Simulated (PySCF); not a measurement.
# CmH6N3 (Cm(NH2)3): the cost of one run

Computed with PySCF 2.14.0. Level: PBE0, Cm Stuttgart RSC 1997 with ECP60, N def2-SVP, H def2-SVP; scalar-relativistic core potentials, no spin–orbit coupling.

## 1. Where the work starts

10 atoms, charge 0, spin multiplicity 8.

Bond lengths: Cm1–N2 2.315 Å, Cm1–N5 2.315 Å, Cm1–N8 2.315 Å, N2–H3 1.018 Å, N2–H4 1.018 Å, N5–H6 1.018 Å, N5–H7 1.018 Å, N8–H9 1.018 Å, N8–H10 1.018 Å. Angles: N2–Cm1–N5 120.0°, N2–Cm1–N8 120.0°, N5–Cm1–N8 120.0°, Cm1–N2–H3 125.4°, Cm1–N2–H4 125.4°, H3–N2–H4 109.2°, Cm1–N5–H6 125.4°, Cm1–N5–H7 125.4°, H6–N5–H7 109.2°, Cm1–N8–H9 125.4°, Cm1–N8–H10 125.4°, H9–N8–H10 109.2°.

As a file:

| atom | x (Å) | y (Å) | z (Å) |
| --- | --- | --- | --- |
| Cm1 | 0.0000 | 0.0000 | 0.0000 |
| N2 | 2.3148 | 0.0000 | 0.0000 |
| H3 | 2.9048 | 0.0000 | 0.8300 |
| H4 | 2.9048 | 0.0000 | -0.8300 |
| N5 | -1.1574 | 2.0047 | 0.0000 |
| H6 | -1.4524 | 2.5156 | 0.8300 |
| H7 | -1.4524 | 2.5156 | -0.8300 |
| N8 | -1.1574 | -2.0047 | 0.0000 |
| H9 | -1.4524 | -2.5156 | 0.8300 |
| H10 | -1.4524 | -2.5156 | -0.8300 |

Formal oxidation states: Cm +3.

## 2. SCF at the start, octet

The input, run.py (the lines that set the calculation):

```python
mol = gto.M(atom='''
Cm     0.00000     0.00000     0.00000
N      2.31480     0.00000     0.00000
H      2.90480     0.00000     0.83000
H      2.90480     0.00000    -0.83000
N     -1.15740     2.00470     0.00000
H     -1.45240     2.51560     0.83000
H     -1.45240     2.51560    -0.83000
N     -1.15740    -2.00470     0.00000
H     -1.45240    -2.51560     0.83000
H     -1.45240    -2.51560    -0.83000''',
    basis={'Cm': 'Stuttgart RSC 1997', 'N': 'def2-SVP', 'H': 'def2-SVP'},
    ecp={'Cm': 'Stuttgart RSC 1997'},
    charge=0, spin=7)
mf = dft.UKS(mol, xc='PBE0')
mf.grids.atom_grid = (50, 194)  # f atoms: unpruned, at least (60, 302)
mf = mf.density_fit()  # fitting sets: Cm AutoAux, N def2-universal-JKFIT, H def2-universal-JKFIT
mf.conv_tol = 1e-08; mf.max_cycle = 55
mf.kernel(dm0)  # dm0: free metal ions and neutral atoms
```

On the command line:

```console
OMP_NUM_THREADS=4 python run.py
```

Q: Estimate wall time and peak memory on 4 threads of Arm Neoverse N1, shared host.

About 96 s, with a peak of 1.7 GiB.
